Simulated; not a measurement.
# Ga2SbP: under pressure

Aim: for Ga2SbP, follow cell and modes under pressure.

Method: DFT PBE, scalar-relativistic, plane waves, PAW.

1 further run of the same task is left out (set aside as unsound or not needed). Runs told in other sessions of the task aren't counted.

## Step 1: The starting structure

The structure is trigonal, space group R3m (No. 160). Conventional cell: a = 4.146 Å, b = 4.146 Å, c = 20.403 Å, α = 90.00°, β = 90.00°, γ = 120.00°. Ga (site symmetry 3m) has 3 P at 2.50 Å and 1 Sb at 2.69 Å in its first shell of neighbours. Ga (site symmetry 3m) is surrounded by 1 P at 2.38 Å and 3 Sb at 2.61 Å. Sb (site symmetry 3m) is surrounded by 4 Ga at 2.61 to 2.69 Å. P (site symmetry 3m) is surrounded by 4 Ga at 2.38 to 2.50 Å.

As a file:

```cif
data_structure
_symmetry_space_group_name_H-M 'R3m:H'
_symmetry_Int_Tables_number 160
_cell_length_a 4.1464
_cell_length_b 4.1464
_cell_length_c 20.4032
_cell_angle_alpha 90.000
_cell_angle_beta 90.000
_cell_angle_gamma 120.000
_cell_volume 303.79
loop_
_atom_site_label
_atom_site_type_symbol
_atom_site_symmetry_multiplicity
_atom_site_Wyckoff_symbol
_atom_site_fract_x
_atom_site_fract_y
_atom_site_fract_z
_atom_site_occupancy
Ga1 Ga 3 a 0.66667 0.33333 0.32602 1
Ga2 Ga 3 a 0.33333 0.66667 0.17479 1
Sb1 Sb 3 a 0.00000 0.00000 0.12442 1
P1 P 3 a 0.33333 0.66667 0.29144 1
```

The cell was made up by rule, so the compound may not exist in this form.

This cell was relaxed beforehand with the same method: volume 25.32 Å³/atom, gap on the mesh none (metal).

The cell was built by a swap of As by Sb in Ga2AsP; it need not be the stable form of this composition.

## Step 2: Relaxing at 8 GPa

What is minimised here is the enthalpy; the energy can go up as the cell is squeezed.

The input, input.yaml:

```yaml
crystal:
  lattice:
    - [2.0732094739, 1.1969680478, 6.8010762036]
    - [-2.0732094739, 1.1969680478, 6.8010762036]
    - [0.0, -2.3939360956, 6.8010762036]
  atoms:
    - { symbol: Ga, position: [0.0073119289, 0.0073119289, 0.0073119289] }
    - { symbol: Ga, position: [0.4918774849, 0.4918774849, 0.4918774849] }
    - { symbol: Sb, position: [0.8755798937, 0.8755798937, 0.8755798937] }
    - { symbol: P, position: [0.3752307025, 0.3752307025, 0.3752307025] }
basis:
  ecutwfc: 420
kpoints:
  mp_grid: { grid: [12, 12, 12] }
hamiltonian:
  xc: pbe
scf:
  occupations: { method: fermi_dirac, width: 0.15 }
output:
  forces: true
  stress: true
  eigenvalues: true
relax:
  adjacent_minimum: "off"
  f_tol: 0.001
  max_steps: 60
  cell: { stress_tol: 0.02, p_target: 8.0 }
```

The run is started by

```sh
> dft run input.yaml --threads 2 --pin off --max-ram 6144MiB --backend cpu --events-out ev --progress --plain --runs-dir out
```

The log of the run:

```text
Warning: RAYON_NUM_THREADS=2 ignored (pool sized by the plan → 2); use --threads N
basis.fft_grid_basis auto: the FFT boxes are laid along the combinations [[1, 0, -1], [0, 1, -1], [0, 0, 1]] of the cell's own vectors, 4.146, 4.146 and 7.210 Å long. The dense box has 30×30×50 points. Along the cell's own vectors, as sized, it would have 50×50×50, 2.78 times as many. Of the 6 symmetry operations that the crystal satisfies within crystal.symmetry.tolerance (time reversal apart; of a slab, those that keep its plane) the dense box along the cell's own vectors carries 6, and the one as laid loses 4 of those. basis.fft_grid_basis: typed keeps the cell's own vectors: state it where this run's energies or levels are differenced outside the engine with another run's, or held beside a run that keeps those vectors.
band count auto-derived: 29 (N_el = 46.0; filled up to band 23; 28 by the electrons, moments and atoms)
Engine: dft, x86_64-unknown-linux-gnu
Pseudopotentials: kind: paw
Pseudopotential: Ga, paw, valence charge 13, recommended cutoff 420 eV (normal), Ga.paw
Pseudopotential: Sb, paw, valence charge 15, recommended cutoff 420 eV (normal), Sb.paw
Pseudopotential: P, paw, valence charge 5, recommended cutoff 420 eV (normal), P.paw
Functional definition: PBE
  parameter kappa = 0.804
  parameter beta = 0.06672455060314922
  exchange = pbe_x(kappa = kappa, mu = beta*pi^2/3)
  correlation = pbe_c(beta = beta)
Crystal: 4 atoms, lattice volume = 101.264 Å³
Basis set: ecut = 420 eV, 1943 PW (Γ), FFT grids on a1−a3, a2−a3, a3, exchange–correlation on 60×60×100 points (8 copies of the dense FFT grid, shifted against one another)
Bands: 29, of which v1, the nominal top of the filled ones, is band 23 counted from 1 (22 counted from 0)
Symmetry: 6 space group operations
Space group: R3m (ITA 160), of the structure as read, at distance tolerance 4.7e-5 Å
k-points: 189 of 1728 (time reversal used)
Non-local potential: Ga, projectors of the file, l = 0: 2, l = 1: 2, l = 2: 3, l = 3: 1
Non-local potential: Sb, projectors of the file, l = 0: 2, l = 1: 2, l = 2: 2, l = 3: 2
Non-local potential: P, projectors of the file, l = 0: 2, l = 1: 2, l = 2: 2
PAW form: soft (Blöchl's): semilocal exchange-correlation on the pseudo side does not see the compensation charge
PAW one-centre angular grid: Ga, 590 points (default); XC on 64 Gauss nodes
PAW one-centre angular grid: Sb, 590 points (default); XC on 64 Gauss nodes
PAW one-centre angular grid: P, 110 points (default); XC on 64 Gauss nodes
Initial density: superposition of atomic densities (neutral atoms: chi_scale 0, normalization atom), corrected by the library's trained network
Initial wavefunctions: pseudopotential atomic-orbital guess
Functional: x = pbe(κ = 0.804, μ = 0.2195149727645171), c = pbe(β = 0.06672455060314922)
SCF iter   1: F=—  HF=-14807.074087 eV  |F-HF|=—  |Δ(HF+E_count)|=         —  Δρ=2.02e-3  dr2=1.36e-2  ethr=1.77e-3  ⟨swp⟩=6.2  Hψ=24702  notcnv=0
preconditioner: auto → Kerker (q_TF=auto, 2.392 Å⁻¹)  [metal: Δε(μ)=0.013 eV  Ē_g=14.070 eV  σ=0.150 eV  W_gap=0.02  n_scr=28 (ndim 8)  ℏωp=22.1 eV  f_vac=0.052  D(μ)=0.22/eV (n_scr^D=0)]
SCF iter   2: F=—  HF=-14807.069720 eV  |F-HF|=—  |Δ(HF+E_count)|=   4.37e-3  Δρ=1.24e-3  dr2=5.37e-3  ethr=2.97e-5  ⟨swp⟩=2.1  Hψ=10332  notcnv=0
SCF iter   3: F=—  HF=-14807.069319 eV  |F-HF|=—  |Δ(HF+E_count)|=   4.01e-4  Δρ=8.55e-4  dr2=1.55e-3  ethr=1.17e-5  ⟨swp⟩=2.0  Hψ=8717  notcnv=0
SCF iter   4: F=—  HF=-14807.068781 eV  |F-HF|=—  |Δ(HF+E_count)|=   5.39e-4  Δρ=3.92e-4  dr2=4.46e-4  ethr=3.36e-6  ⟨swp⟩=2.0  Hψ=8770  notcnv=0
SCF iter   5: F=—  HF=-14807.068758 eV  |F-HF|=—  |Δ(HF+E_count)|=   2.24e-5  Δρ=1.59e-4  dr2=8.28e-5  ethr=9.70e-7  ⟨swp⟩=2.0  Hψ=8912  notcnv=0
SCF iter   6: F=—  HF=-14807.068758 eV  |F-HF|=—  |Δ(HF+E_count)|=   4.95e-8  Δρ=8.47e-5  dr2=9.32e-6  ethr=1.80e-7  ⟨swp⟩=2.0  Hψ=6919  notcnv=0
SCF iter   7: F=—  HF=-14807.068760 eV  |F-HF|=—  |Δ(HF+E_count)|=   1.72e-6  Δρ=3.92e-5  dr2=2.30e-6  ethr=2.03e-8  ⟨swp⟩=2.0  Hψ=7999  notcnv=0
SCF iter   8: F=—  HF=-14807.068760 eV  |F-HF|=—  |Δ(HF+E_count)|=   2.21e-7  Δρ=2.10e-5  dr2=8.41e-7  ethr=5.01e-9  ⟨swp⟩=2.0  Hψ=8940  notcnv=0
SCF iter   9: F=—  HF=-14807.068760 eV  |F-HF|=—  |Δ(HF+E_count)|=   1.57e-7  Δρ=9.47e-6  dr2=2.29e-7  ethr=1.83e-9  ⟨swp⟩=2.0  Hψ=8891  notcnv=0
SCF iter  10: F=-14807.068760 eV  HF=-14807.068760 eV  |F-HF|=7.56e-9  |Δ(HF+E_count)|=   1.39e-7  Δρ=2.48e-6  dr2=1.76e-8  ethr=2.17e-10  ⟨swp⟩=7.1  Hψ=24795  notcnv=0
SCF 1 converged in 10 iterations: F = -14807.068760 eV  dr2 = 1.76e-8
relax step   1: F+E_penalty+E_count = -14807.06875996 eV  Δ(F+E_penalty+E_count) = +0.000e0 eV  max|allowed force component| = 4.263e-4 eV/Å  Δτ_max = 0.0000 Å  P = -0.005 GPa  Ω = 101.264 Å³  (10 SCF iters, dr2 threshold 1.00e-7 eV, accepted)
Crystal: 4 atoms, lattice volume = 87.941 Å³
Basis set: ecut = 420 eV, 1731 PW (Γ), FFT grids on a1−a3, a2−a3, a3, exchange–correlation on 60×60×100 points (8 copies of the dense FFT grid, shifted against one another)
Initial density: handed on by an earlier stage of this run
Initial wavefunctions: those handed on with the density
iter 1 solved again at ethr=8.11e-5 eV; its pass at ethr=3.10e-3 eV (dr2=3.73e-2 eV) is discarded
SCF iter   1: F=—  HF=-14806.639631 eV  |F-HF|=—  |Δ(HF+E_count)|=         —  Δρ=6.63e-3  dr2=3.74e-2  ethr=8.11e-5  ⟨swp⟩=1.8  Hψ=31909  notcnv=0
preconditioner: auto → Kerker (q_TF=auto, 2.449 Å⁻¹)  [metal: Δε(μ)=0.096 eV  Ē_g=14.622 eV  σ=0.150 eV  W_gap=0.16  n_scr=28 (ndim 8)  ℏωp=23.8 eV  f_vac=0.007  D(μ)=0.13/eV (n_scr^D=0)]
SCF iter   2: F=—  HF=-14806.636636 eV  |F-HF|=—  |Δ(HF+E_count)|=   3.00e-3  Δρ=4.12e-3  dr2=1.73e-2  ethr=8.11e-5  ⟨swp⟩=1.1  Hψ=5497  notcnv=0
SCF iter   3: F=—  HF=-14806.636012 eV  |F-HF|=—  |Δ(HF+E_count)|=   6.24e-4  Δρ=9.69e-4  dr2=1.43e-3  ethr=3.75e-5  ⟨swp⟩=2.8  Hψ=8719  notcnv=0
SCF iter   4: F=—  HF=-14806.636785 eV  |F-HF|=—  |Δ(HF+E_count)|=   7.72e-4  Δρ=7.54e-4  dr2=5.48e-4  ethr=3.11e-6  ⟨swp⟩=2.0  Hψ=8946  notcnv=0
SCF iter   5: F=—  HF=-14806.636624 eV  |F-HF|=—  |Δ(HF+E_count)|=   1.61e-4  Δρ=2.35e-4  dr2=7.07e-5  ethr=1.19e-6  ⟨swp⟩=2.0  Hψ=8917  notcnv=0
SCF iter   6: F=—  HF=-14806.636692 eV  |F-HF|=—  |Δ(HF+E_count)|=   6.84e-5  Δρ=6.78e-5  dr2=9.50e-6  ethr=1.54e-7  ⟨swp⟩=2.1  Hψ=8693  notcnv=0
SCF iter   7: F=—  HF=-14806.636696 eV  |F-HF|=—  |Δ(HF+E_count)|=   3.43e-6  Δρ=2.80e-5  dr2=2.46e-6  ethr=2.07e-8  ⟨swp⟩=2.0  Hψ=7939  notcnv=0
SCF iter   8: F=—  HF=-14806.636696 eV  |F-HF|=—  |Δ(HF+E_count)|=   3.37e-9  Δρ=2.65e-5  dr2=1.24e-6  ethr=5.34e-9  ⟨swp⟩=2.0  Hψ=8946  notcnv=0
SCF iter   9: F=-14806.636695 eV  HF=-14806.636695 eV  |F-HF|=1.61e-7  |Δ(HF+E_count)|=   4.42e-7  Δρ=1.05e-5  dr2=2.76e-7  ethr=8.70e-10  ⟨swp⟩=5.5  Hψ=27750  notcnv=0
SCF 2 converged in 9 iterations: F = -14806.636695 eV  dr2 = 2.76e-7
relax step   2: F+E_penalty+E_count = -14806.63669521 eV  Δ(F+E_penalty+E_count) = +4.321e-1 eV  max|allowed force component| = 8.974e-1 eV/Å  Δτ_max = 0.0449 Å  P = +11.086 GPa  Ω = 87.941 Å³  energy of the carried Pulay correction = +3.088e-3 eV  (9 SCF iters, dr2 threshold 4.00e-7 eV, accepted)
Crystal: 4 atoms, lattice volume = 91.097 Å³
Basis set: ecut = 420 eV, 1781 PW (Γ), FFT grids on a1−a3, a2−a3, a3, exchange–correlation on 60×60×100 points (8 copies of the dense FFT grid, shifted against one another)
iter 1 solved again at ethr=3.34e-5 eV; its pass at ethr=3.10e-3 eV (dr2=1.54e-2 eV) is discarded
SCF iter   1: F=—  HF=-14806.859258 eV  |F-HF|=—  |Δ(HF+E_count)|=         —  Δρ=4.75e-3  dr2=1.55e-2  ethr=3.34e-5  ⟨swp⟩=2.0  Hψ=30495  notcnv=0
preconditioner: auto → Kerker (q_TF=auto, 2.435 Å⁻¹)  [metal: Δε(μ)=0.026 eV  Ē_g=14.470 eV  σ=0.150 eV  W_gap=0.04  n_scr=28 (ndim 8)  ℏωp=23.3 eV  f_vac=0.033  D(μ)=0.21/eV (n_scr^D=0)]
SCF iter   2: F=—  HF=-14806.858053 eV  |F-HF|=—  |Δ(HF+E_count)|=   1.21e-3  Δρ=2.57e-3  dr2=6.32e-3  ethr=3.34e-5  ⟨swp⟩=1.3  Hψ=5557  notcnv=0
SCF iter   3: F=—  HF=-14806.857750 eV  |F-HF|=—  |Δ(HF+E_count)|=   3.03e-4  Δρ=5.48e-4  dr2=6.54e-4  ethr=1.37e-5  ⟨swp⟩=2.1  Hψ=9102  notcnv=0
SCF iter   4: F=—  HF=-14806.857727 eV  |F-HF|=—  |Δ(HF+E_count)|=   2.33e-5  Δρ=3.82e-4  dr2=2.61e-4  ethr=1.42e-6  ⟨swp⟩=2.0  Hψ=8193  notcnv=0
SCF iter   5: F=—  HF=-14806.857675 eV  |F-HF|=—  |Δ(HF+E_count)|=   5.21e-5  Δρ=1.23e-4  dr2=4.96e-5  ethr=5.68e-7  ⟨swp⟩=2.0  Hψ=8063  notcnv=0
SCF iter   6: F=—  HF=-14806.857680 eV  |F-HF|=—  |Δ(HF+E_count)|=   5.74e-6  Δρ=5.23e-5  dr2=5.50e-6  ethr=1.08e-7  ⟨swp⟩=2.8  Hψ=9527  notcnv=0
SCF iter   7: F=—  HF=-14806.857680 eV  |F-HF|=—  |Δ(HF+E_count)|=   1.16e-7  Δρ=2.36e-5  dr2=1.09e-6  ethr=1.20e-8  ⟨swp⟩=2.0  Hψ=8992  notcnv=0
SCF iter   8: F=—  HF=-14806.857681 eV  |F-HF|=—  |Δ(HF+E_count)|=   1.07e-7  Δρ=1.74e-5  dr2=4.32e-7  ethr=8.70e-10  ⟨swp⟩=7.7  Hψ=27820  notcnv=0
SCF iter   9: F=-14806.857680 eV  HF=-14806.857680 eV  |F-HF|=3.86e-8  |Δ(HF+E_count)|=   1.38e-7  Δρ=7.14e-6  dr2=1.03e-7  ethr=8.70e-10  ⟨swp⟩=6.0  Hψ=24833  notcnv=0
SCF 3 converged in 9 iterations: F = -14806.857680 eV  dr2 = 1.03e-7
relax step   3: F+E_penalty+E_count = -14806.85768048 eV  Δ(F+E_penalty+E_count) = -2.210e-1 eV  max|allowed force component| = 6.196e-2 eV/Å  Δτ_max = 0.0573 Å  P = +7.428 GPa  Ω = 91.097 Å³  energy of the carried Pulay correction = +2.318e-3 eV  (9 SCF iters, dr2 threshold 4.00e-7 eV, accepted)
[... 10 lines left out ...]
relax step   4: F+E_penalty+E_count = -14806.83057192 eV  Δ(F+E_penalty+E_count) = +2.711e-2 eV  max|allowed force component| = 1.555e-2 eV/Å  Δτ_max = 0.0046 Å  P = +7.971 GPa  Ω = 90.522 Å³  energy of the carried Pulay correction = +2.456e-3 eV  (5 SCF iters, dr2 threshold 4.00e-7 eV, accepted)
[... 9 lines left out ...]
relax step   5: F+E_penalty+E_count = -14806.82925512 eV  Δ(F+E_penalty+E_count) = +1.317e-3 eV  max|allowed force component| = 1.909e-3 eV/Å  Δτ_max = 0.0009 Å  P = +8.000 GPa  Ω = 90.495 Å³  energy of the carried Pulay correction = +2.463e-3 eV  (5 SCF iters, dr2 threshold 1.51e-8 eV, accepted)
[... 8 lines left out ...]
relax step   6: F+E_penalty+E_count = -14806.82929640 eV  Δ(F+E_penalty+E_count) = -4.127e-5 eV  max|allowed force component| = 4.135e-4 eV/Å  Δτ_max = 0.0001 Å  P = +7.999 GPa  Ω = 90.496 Å³  energy of the carried Pulay correction = +2.462e-3 eV  (5 SCF iters, dr2 threshold 2.28e-10 eV, accepted)
Basis set: ecut = 420 eV, 1779 PW (Γ), FFT grids on a1−a3, a2−a3, a3, exchange–correlation on 54×54×96 points (8 copies of the dense FFT grid, shifted against one another)
Initial wavefunctions: pseudopotential atomic-orbital guess (no wavefunctions were taken with the density)
iter 1 solved again at ethr=7.70e-7 eV; its pass at ethr=3.10e-3 eV (dr2=3.54e-4 eV) is discarded
SCF iter   1: F=—  HF=-14806.826830 eV  |F-HF|=—  |Δ(HF+E_count)|=         —  Δρ=1.24e-4  dr2=3.94e-6  ethr=7.70e-7  ⟨swp⟩=3.1  Hψ=40509  notcnv=0
preconditioner: auto → Kerker (q_TF=auto, 2.437 Å⁻¹)  [metal: Δε(μ)=0.028 eV  Ē_g=14.480 eV  σ=0.150 eV  W_gap=0.05  n_scr=28 (ndim 8)  ℏωp=23.4 eV  f_vac=0.025  D(μ)=0.22/eV (n_scr^D=0)]
SCF iter   2: F=—  HF=-14806.826834 eV  |F-HF|=—  |Δ(HF+E_count)|=   3.91e-6  Δρ=1.17e-4  dr2=5.51e-6  ethr=8.56e-9  ⟨swp⟩=2.0  Hψ=8902  notcnv=0
SCF iter   3: F=—  HF=-14806.826834 eV  |F-HF|=—  |Δ(HF+E_count)|=   7.56e-7  Δρ=3.08e-5  dr2=3.70e-7  ethr=8.56e-9  ⟨swp⟩=2.0  Hψ=8257  notcnv=0
SCF iter   4: F=—  HF=-14806.826834 eV  |F-HF|=—  |Δ(HF+E_count)|=   4.93e-7  Δρ=5.10e-6  dr2=1.93e-8  ethr=8.04e-10  ⟨swp⟩=2.0  Hψ=8931  notcnv=0
SCF iter   5: F=—  HF=-14806.826834 eV  |F-HF|=—  |Δ(HF+E_count)|=   4.61e-8  Δρ=1.47e-6  dr2=1.73e-9  ethr=4.19e-11  ⟨swp⟩=2.0  Hψ=9032  notcnv=0
SCF iter   6: F=—  HF=-14806.826834 eV  |F-HF|=—  |Δ(HF+E_count)|=  6.31e-10  Δρ=7.43e-7  dr2=4.16e-10  ethr=3.77e-12  ⟨swp⟩=2.0  Hψ=8949  notcnv=0
SCF iter   7: F=—  HF=-14806.826834 eV  |F-HF|=—  |Δ(HF+E_count)|=  6.55e-11  Δρ=2.55e-7  dr2=1.13e-10  ethr=1.00e-12  ⟨swp⟩=2.0  Hψ=8933  notcnv=0
SCF iter   8: F=—  HF=-14806.826834 eV  |F-HF|=—  |Δ(HF+E_count)|=  4.73e-11  Δρ=9.39e-8  dr2=1.52e-11  ethr=1.00e-12  ⟨swp⟩=1.1  Hψ=5560  notcnv=0
SCF iter   9: F=-14806.826834 eV  HF=-14806.826834 eV  |F-HF|=5.46e-12  |Δ(HF+E_count)|=  7.28e-12  Δρ=2.46e-8  dr2=8.96e-13  ethr=1.00e-12  ⟨swp⟩=8.6  Hψ=28640  notcnv=0
SCF 7 converged in 9 iterations: F = -14806.826834 eV  dr2 = 8.96e-13
relax step   7: F+E_penalty+E_count = -14806.82683384 eV  Δ(F+E_penalty+E_count) = +2.463e-3 eV  max|allowed force component| = 4.322e-4 eV/Å  Δτ_max = 0.0000 Å  P = +7.997 GPa  Ω = 90.496 Å³  stress off target by 3.26e-3 GPa  SCF on the basis re-selected at this cell (its energy is not comparable with the rows above)  (9 SCF iters)
basis re-selected at this cell: Δ(F+E_penalty+E_count) = +2.463e-3 eV, ΔP = -0.002 GPa vs the last step (what re-selecting the basis moved, of the pressure what is left beyond the Pulay correction that the steps carried, after the strain that the cell walked since its last selection, with what the two solves' SCF thresholds leave and, on support functions, any second-order correction that the steps lacked; it is no measure of the basis error at this ecutwfc). The dense FFT grid was sized anew with the basis: this SCF ran on 27×27×48 points, the steps before it on 30×30×50, so part of this shift can come from that change (see relax.cell in the input reference). This SCF's stress stands 3.26e-3 GPa from its target on what of the cell is left free (relax.cell.stress_tol is 2.00e-2 GPa) and its largest allowed force component is 4.32e-4 eV/Å (relax.f_tol is 1.00e-3 eV/Å): within both
SCF converged after 9 iterations
Free energy (F): -14806.826834 eV
Harris-Foulkes:  -14806.826834 eV  (|F-HF|=5.46e-12)
Internal energy: -14806.807191 eV  (E = F + TS)
E sigma→0 (E₀):  -14806.817012 eV
Entropy (-TS):   -0.019643 eV (-4.911 meV/atom)
Fermi energy:    9.043782 eV
--- Per-component energies (eV) ---
  E_band       = -277.918847
  E_kinetic    = 513.148650
  E_local      = -6060.651800  (includes V_loc(G=0)·N_el)
  E_nonlocal   = 1246.228688
  E_hartree    = 2812.049967
  E_xc         = -340.000059
  E_vxc        = -275.579736  (∫ρ·V_xc dr)
  E_paw        = -9122.812480  (= ΣΔE_a)
  E_vpaw       = -1325.164381  (= ΣTr[D̂ρ^β])
  E_aug_tail   = -0.000228  (compensation charges beyond the density's cutoff)
  E_ewald      = -3854.769929
  E_smearing   = -0.019643  (= −TS)
  E_closure    = 0.000000  (closes the sum)
  Σ components = -14806.826834   (vs F -14806.826834, Δ=0.00e0)
--- Forces (eV/Å), atoms counted from 1 ---
  atom   1  Ga    -0.00000000    -0.00000000     0.00039031
  atom   2  Ga     0.00000000     0.00000000     0.00009430
  atom   3  Sb    -0.00000000     0.00000000    -0.00043226
  atom   4  P      0.00000000    -0.00000000    -0.00005241
  max |Σ_I F_I| component: 5.83e-8 eV/Å
--- Stress (GPa, compression-positive) ---
        7.997265       0.000000      -0.000000
        0.000000       7.997265       0.000000
       -0.000000       0.000000       7.996736
  P = ⅓ Tr σ = 7.9971 GPa (79.971 kbar)
--- Band table (eV; the first three rows and the last of 189) ---
  k-point 0: bands = ["-19.9346", "-19.9313", "-19.9313", "-19.8981", "-19.8981", "-6.7730", "-6.7199", "-6.7199", "-6.6537", "-6.6537", "-6.3388", "-6.2695", "-6.2695", "-6.2044", "-6.2044", "-4.1224", "-1.9739", "1.5176", "6.7295", "6.7295", "8.2264", "8.7361", "9.0839", "9.0839", "10.6751", "11.6302", "11.6302", "11.9677", "12.7888"]
  k-point 1: bands = ["-19.9342", "-19.9314", "-19.9309", "-19.8983", "-19.8977", "-6.7731", "-6.7214", "-6.7179", "-6.6547", "-6.6534", "-6.3369", "-6.2729", "-6.2679", "-6.2056", "-6.2046", "-4.0465", "-1.9121", "1.5695", "6.0988", "6.6240", "8.0912", "8.1662", "8.8293", "9.3538", "11.0397", "11.5987", "11.9250", "12.2796", "12.7946"]
  k-point 2: bands = ["-19.9337", "-19.9313", "-19.9299", "-19.8986", "-19.8963", "-6.7749", "-6.7236", "-6.7125", "-6.6571", "-6.6522", "-6.3326", "-6.2814", "-6.2635", "-6.2089", "-6.2048", "-3.8233", "-1.7334", "1.7001", "5.0579", "6.3664", "6.7675", "7.6942", "8.3033", "10.0582", "11.1913", "11.7215", "12.3287", "12.6068", "13.7681"]
  k-point 188: bands = ["-19.9346", "-19.9313", "-19.9313", "-19.8982", "-19.8982", "-6.7733", "-6.7196", "-6.7196", "-6.6533", "-6.6533", "-6.3398", "-6.2703", "-6.2703", "-6.2045", "-6.2045", "-3.7024", "-2.9099", "4.0738", "4.4127", "6.8208", "6.8208", "8.6908", "8.6908", "9.0798", "11.2723", "12.2916", "12.2916", "13.0758", "13.0758"]
--- Relaxed structure (6 steps of the walk, 6 accepted, 1 SCFs on fresh bases) ---
  F+E_penalty+E_count = -14806.82683384 eV   max|allowed force component| = 4.322e-4 eV/Å   (the final SCF, on the basis selected at the relaxed cell)
  cell:  # Å, volume = 90.4960 Å³
    - [1.9934985168120571, 1.1509469053105612, 6.573654163150933]
    - [-1.9934985168120571, 1.1509469053105612, 6.573654163150933]
    - [-6.267710628254895e-17, -2.3018938106211224, 6.573654163150933]
  atoms:
    - { symbol: Ga, position: [0.007719081495698105, 0.007719081495698105, 0.007719081495698105] }
    - { symbol: Ga, position: [0.49124948352642095, 0.49124948352642095, 0.49124948352642095] }
    - { symbol: Sb, position: [0.8766662082052803, 0.8766662082052803, 0.8766662082052803] }
    - { symbol: P, position: [0.3743652367726005, 0.3743652367726005, 0.3743652367726005] }
```

Wall time 3.1 min (2 threads of Intel Xeon Platinum 8175M at 2.50GHz (Skylake/Cascade Lake), shared host); peak memory 0.78 GiB.

Step by step:

| step | energy from step 1 (eV/cell) | largest force component (eV/Å) | pressure (GPa) | volume (Å³) |
| --- | --- | --- | --- | --- |
| 1 | 0.0000 | 0.0004 | 0.00 | 101.26 |
| 2 | 0.4321 | 0.8974 | 11.09 | 87.94 |
| 3 | 0.2111 | 0.0620 | 7.43 | 91.10 |
| 4 | 0.2382 | 0.0155 | 7.97 | 90.52 |
| 5 | 0.2395 | 0.0019 | 8.00 | 90.50 |
| 6 | 0.2395 | 0.0004 | 8.00 | 90.50 |
| 7 | 0.2419 | 0.0004 | 8.00 | 90.50 |

Step 1 is the start. Step 7 repeats the geometry before it on a plane-wave basis chosen anew for that cell, so its energy need not be comparable with the rows above.

Lengths and angles in the start's conventional setting:

«Before» is this run's own start.

|  | before | after | change |
| --- | --- | --- | --- |
| a (Å) | 4.146 | 3.987 | -3.8 % |
| b (Å) | 4.146 | 3.987 | -3.8 % |
| c (Å) | 20.403 | 19.721 | -3.3 % |
| volume (Å³/atom) | 25.32 | 22.62 | -10.6 % |
| shortest distance (Å) | 2.380 | 2.305 | -3.1 % |
| space group (0.01 Å) | R3m | R3m | same |

Forces and stress were held to the start's 6 operations: a distortion of lower symmetry was not tested.

(Continued in part 2 of 4.)
